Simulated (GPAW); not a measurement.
# MgO2 (Pa-3) in GPAW: equation of state with LDA

Aim: the equation of state of MgO2 with LDA.

Everything below comes from runs of GPAW 26.7.0. Logs are shortened: lines on timing, memory, paths and dates and some standing lists are left out, and cuts for length are marked. The log counts tension as positive stress, the text compression.

### 1 The crystal as given

Symmetry: Pa-3, No. 205, cubic system. Conventional cell: a = 4.829 Å, b = 4.829 Å, c = 4.829 Å, α = 90.00°, β = 90.00°, γ = 90.00°. Around Mg (site symmetry -3) lie 6 O at 2.07 Å. Around O (site symmetry 3) lie 1 O at 1.50 Å.

The cell is a database's computed one.

### 2 Equation of state, LDA

The input, run.py:

```python
from ase import Atoms
from ase.eos import EquationOfState
from ase.io import Trajectory
from ase.units import GPa
from gpaw import GPAW, PW

atoms = Atoms(['Mg', 'Mg', 'Mg', 'Mg', 'O', 'O', 'O', 'O', 'O', 'O', 'O', 'O'],
              cell=[[4.82861247, 0.0, 0.0],
                    [0.0, 4.82861247, 0.0],
                    [0.0, 0.0, 4.82861247]],
              scaled_positions=[[0.0, 0.0, 0.0],
                                [0.5, 0.0, 0.5],
                                [0.5, 0.5, 0.0],
                                [0.0, 0.5, 0.5],
                                [0.58942444, 0.91057556, 0.08942444],
                                [0.91057556, 0.08942444, 0.58942444],
                                [0.08942444, 0.58942444, 0.91057556],
                                [0.41057556, 0.41057556, 0.41057556],
                                [0.58942444, 0.58942444, 0.58942444],
                                [0.91057556, 0.41057556, 0.08942444],
                                [0.08942444, 0.91057556, 0.41057556],
                                [0.41057556, 0.08942444, 0.91057556]],
              pbc=True)

traj = Trajectory('eos.traj', 'w')
volumes, energies = [], []
for x in [0.94, 0.96, 0.98, 1.0, 1.02, 1.04, 1.06]:
    a = atoms.copy()
    a.set_cell(atoms.cell * x**(1 / 3), scale_atoms=True)
    calc = GPAW(mode=PW(800),
                xc='LDA',
                kpts={'size': (5, 5, 5), 'gamma': True},
                occupations={'name': 'fermi-dirac', 'width': 0.05},
                nbands=71,
                convergence={'density': 1e-05, 'energy': 1e-05},
                maxiter=150,
                txt=f'eos-{x:.2f}.txt')
    a.calc = calc
    energies.append(a.get_potential_energy(force_consistent=True))
    volumes.append(a.get_volume())
    p = -a.get_stress()[:3].mean() / GPa
    calc.write(f'eos-{x:.2f}.gpw')
    traj.write(a)
    print(f'{x:.2f} {volumes[-1]:10.4f} A^3 {energies[-1]:14.6f} eV {p:9.3f} GPa', flush=True)

v0, e0, B = EquationOfState(volumes, energies, eos='birchmurnaghan').fit()
print(f'V0 = {v0:.4f} A^3, E0 = {e0:.6f} eV, B0 = {B / GPa:.2f} GPa')
```

Potentials or basis: the program's PAW data sets (release 1.2.1) made for this functional, pw.

Started as:

```bash
$ OMP_NUM_THREADS=1 python run.py
```

The log of the run:

```text
__  _  _
 | _ |_)|_||  |
 |__||  | ||/\| - 26.7.0

Input parameters:
  mode=PW(ecut=800.0),
  convergence={'density': 1e-05, 'energy': 1e-05},
  kpts=MonkhorstPack(size=(5, 5, 5), gamma=True),
  maxiter=150,
  nbands=71,
  occupations=Occupations(name='fermi-dirac', width=0.05),
  xc=XC(name='LDA')

Diagonalizing LCAO Hamiltonian
Converting LCAO to pw mode
    .-----------.
   /|           |
  / O           |
 *  | O         |
 |  |O    O     |
 | Mg  O    O   |
 |  .--Mg--O----.
 | /     Mg  O /
 |/           /
 Mg----------*

Atoms  # Å, Bohr magnetons
|    | symbol |        x |        y |        z |    initial magnetic moments |
|----|--------|----------|----------|----------|-----------------------------|
|  0 |     Mg | 0.000000 | 0.000000 | 0.000000 | ( 0.0000,  0.0000,  0.0000) |
|  1 |     Mg | 2.365021 | 0.000000 | 2.365021 | ( 0.0000,  0.0000,  0.0000) |
|  2 |     Mg | 2.365021 | 2.365021 | 0.000000 | ( 0.0000,  0.0000,  0.0000) |
|  3 |     Mg | 0.000000 | 2.365021 | 2.365021 | ( 0.0000,  0.0000,  0.0000) |
|  4 |      O | 2.788002 | 4.307060 | 0.422981 | ( 0.0000,  0.0000,  0.0000) |
|  5 |      O | 4.307060 | 0.422981 | 2.788002 | ( 0.0000,  0.0000,  0.0000) |
|  6 |      O | 0.422981 | 2.788002 | 4.307060 | ( 0.0000,  0.0000,  0.0000) |
|  7 |      O | 1.942040 | 1.942040 | 1.942040 | ( 0.0000,  0.0000,  0.0000) |
|  8 |      O | 2.788002 | 2.788002 | 2.788002 | ( 0.0000,  0.0000,  0.0000) |
|  9 |      O | 4.307060 | 1.942040 | 0.422981 | ( 0.0000,  0.0000,  0.0000) |
| 10 |      O | 0.422981 | 4.307060 | 1.942040 | ( 0.0000,  0.0000,  0.0000) |
| 11 |      O | 1.942040 | 0.422981 | 4.307060 | ( 0.0000,  0.0000,  0.0000) |

Unit cell  # Å
| periodic |        x |        y |        z |  lengths |    angles |
|----------|----------|----------|----------|----------|-----------|
|      yes | 4.730042 | 0.000000 | 0.000000 | 4.730042 | 90.000000 |
|      yes | 0.000000 | 4.730042 | 0.000000 | 4.730042 | 90.000000 |
|      yes | 0.000000 | 0.000000 | 4.730042 | 4.730042 | 90.000000 |

Number of symmetries: 6
Symmetry operations  # r_c * U_cc + t_c -> r_c
|   | kind |            matrix            |
|---|------|------------------------------|
| 0 |  E   |  1, 0, 0,  0, 1, 0,  0, 0, 1 |
| 1 |  C3  |  0, 1, 0,  0, 0, 1,  1, 0, 0 |
| 2 |  C3  |  0, 0, 1,  1, 0, 0,  0, 1, 0 |
| 3 |  S6  |  0, 0,-1, -1, 0, 0,  0,-1, 0 |
| 4 |  S6  |  0,-1, 0,  0, 0,-1, -1, 0, 0 |
| 5 |  i   | -1, 0, 0,  0,-1, 0,  0, 0,-1 |

BZ-sampling:
  Number of BZ points: 125
  Number of IBZ points: 23

  Monkhorst-Pack size: [5, 5, 5]
  Monkhorst-Pack shift: [0, 0, 0]

K-points  # in reciprocal-cell coordinates
|     |                                coordinates |     weight |
|-----|--------------------------------------------|------------|
|   0 | (  0.00000000,   0.00000000,   0.00000000) | 0.00800000 |
|   1 | (  0.20000000,   0.00000000,  -0.20000000) | 0.04800000 |
|   2 | (  0.20000000,   0.00000000,   0.00000000) | 0.04800000 |
|   3 | (  0.20000000,   0.20000000,  -0.20000000) | 0.04800000 |
|   4 | (  0.20000000,   0.20000000,   0.00000000) | 0.04800000 |
|   5 | (  0.20000000,   0.20000000,   0.20000000) | 0.01600000 |
|   6 | (  0.40000000,  -0.20000000,  -0.40000000) | 0.04800000 |
|   7 | (  0.40000000,  -0.20000000,  -0.20000000) | 0.04800000 |
|   8 | (  0.40000000,  -0.20000000,   0.00000000) | 0.04800000 |
|   9 | (  0.40000000,  -0.20000000,   0.20000000) | 0.04800000 |
| ... |                                            |            |
|  22 | (  0.40000000,   0.40000000,   0.40000000) | 0.01600000 |

Plane wave coefficients: 5458
Cutoff: 800.0 eV

Spin-components: 1 (collinear spins)
Bands:           71
Projectors:      60
Spin-degeneracy: 2
Datatype:        complex128

Parallelization:
  kpt:    1
  domain: 1
  band:   1

Density:
  Valence electrons: 88.0
  Components: 1
  Grid points: [32 32 32]
  Charge: 0.0  # |e|

Potential:
  Grid points: [32 32 32]

species:
  Mg:
    name:    Magnesium
    Z:       12.0
    valence: 10
    core:    2
    charge:  0.0  # [|e|]
    compensation charges:
      type: gauss
      rc: 0.33  # [Å]
      lmax: 2
    cutoffs:
      filter: 1.86  # [Å]
      core: 0.54  # [Å]
    projectors
    | kind |    occ | energy [eV] | rcut [Å] |
    |------|--------|-------------|----------|
    |   2s |  2.000 |     -79.291 |    1.090 |
    |   3s |  2.000 |      -4.782 |    1.090 |
    |   2p |  6.000 |     -46.725 |    1.085 |
    |   3p |  0.000 |      -1.374 |    1.085 |
    |    d |        |       0.000 |    1.037 |

    Using partial waves for Mg as LCAO basis

  O:
    name:    Oxygen
    Z:       8.0
    valence: 6
    core:    2
    charge:  0.0  # [|e|]
    compensation charges:
      type: gauss
      rc: 0.21  # [Å]
      lmax: 2
    cutoffs:
      filter: 1.17  # [Å]
      core: 0.83  # [Å]
    projectors
    | kind |    occ | energy [eV] | rcut [Å] |
    |------|--------|-------------|----------|
    |   2s |  2.000 |     -23.752 |    0.688 |
    |   2p |  4.000 |      -9.195 |    0.598 |
    |    s |        |       3.459 |    0.688 |
    |    p |        |      18.016 |    0.598 |
    |    d |        |       0.000 |    0.619 |

    Using partial waves for O as LCAO basis

Reference energy: -37932.184614  # eV

eigensolver:
  PPCG
  Converge bands: occupied
  niter=2

density mixing:
  MSR1-Mixer
  Pratt-step length: 0.05
  Maximum mixing coefficient: 0.75
  Old densities: 10
  SVD Regularization: 0.005
  Good broyden scale: 1.0
  Trust region scale: 1.0
  Backstep threshold: 4.0
  History deletion threshold: 6.0
  Fourier metric: weight=20.0, sigma=0.015

occupation numbers:
  Fermi-Dirac:
    width: 0.0500  # eV

poisson solver:
  ecut: 6400.0  # eV

xc functional:
  name: None

convergence criteria:
- Maximum integral of absolute [dens]ity change: 1e-05 electrons / valence electron
- Maximum [total energy] change in last 3 cyles: 1e-05 eV / valence electron
- Maximum integral of absolute [eigenst]ate change: 4e-08 eV^2 / valence electron
maximum number of iterations: 150

SCF iterations
|iter     | |      energy | eigst |  dens |
|---------|-|-------------|-------|-------|
|iter:   1| |  -81.720930 | +0.43 |       |
|iter:   2| |  -80.912839 | -1.29 | -0.99 |
|iter:   3| |  -76.932725 | -1.01 | -1.03 |
|iter:   4| |  -76.740485 | -2.16 | -1.58 |
|iter:   5| |  -76.735784 | -3.32 | -2.26 |
|iter:   6| |  -76.735745 | -4.93 | -2.95 |
|iter:   7| |  -76.735719c| -5.86 | -3.53 |
|iter:   8| |  -76.735716c| -7.12 | -3.93 |
|iter:   9| |  -76.735716c| -8.06c| -4.93 |
|iter:  10| |  -76.735716c| -8.58c| -5.42c|

Converged in 10 steps
Energy contributions relative to reference atoms: (reference = -37932.184614)

Energy contributions:
  Kinetic:          89.063813
  Coulomb:         -76.821219
  Zero:              1.323620
  External:          0.000000
  Xc:              -90.301930
  Entropy:          -0.000000
  Spinorbit:         0.000000
  ----------------------------
  Free energy:     -76.735716
  Extrapolated:    -76.735716

dipole moment: (-13.674988, -13.674988, -13.674988)  # |e|*Ang

Fermi level: 5.832
Eigenvalues  # (at kpt = [0.000, 0.000, 0.000])
| band index |      eig [eV] | occ [0-2] |
|------------|---------------|-----------|
|          0 |       -66.982 |     2.000 |
|        ... |               |           |
|         36 |         2.638 |     2.000 |
|         37 |         2.638 |     2.000 |
|         38 |         2.638 |     2.000 |
|         39 |         4.179 |     2.000 |
|         40 |         4.179 |     2.000 |
|         41 |         4.179 |     2.000 |
[... 8 lines left out ...]
|         50 |        15.646 |     0.000 |
|         51 |        15.646 |     0.000 |
|        ... |               |           |
|         70 |        25.969 |     0.000 |

Gap: 4.189 eV
Transition (v -> c):
  (s=0, k=0, n=43, [0.00, 0.00, 0.00]) -> (s=0, k=3, n=44, [0.20, 0.20, -0.20])
Direct/indirect transitions are different
Direct gap: 4.308 eV
Transition at: (s=0, k=12, n=43, [0.40, 0.00, 0.00])

Stress tensor  # eV/Ang^3
|         x |         y |         z |
|-----------|-----------|-----------|
| -0.028352 | -0.000000 | -0.000000 |
| -0.000000 | -0.028352 | -0.000000 |
| -0.000000 | -0.000000 | -0.028352 |

# Writing to eos-0.94.gpw (mode='')
```

Wall time 12 min (1 thread of Intel Xeon Platinum 8375C at 2.90GHz (Ice Lake), shared host); peak memory 0.77 GiB.

Results:

```yaml
Equilibrium_volume: 9.06 Å³/atom
Bulk_modulus_at_fixed_shape_and_positions: 164 GPa
Pressure_derivative_of_the_bulk_modulus: 4.2
```

Energy against volume, from the lowest point:
| volume (Å³/atom) | energy (meV/atom) |
| --- | --- |
| 8.819 | 3.35 |
| 9.007 | 0.00 |
| 9.194 | 0.76 |
| 9.382 | 5.22 |
| 9.569 | 13.00 |
| 9.757 | 23.77 |
| 9.945 | 37.20 |

Caveat: the cell was scaled at fixed shape and fractional positions, which overstates the stiffness of a crystal with free parameters, most of all of layers and chains.
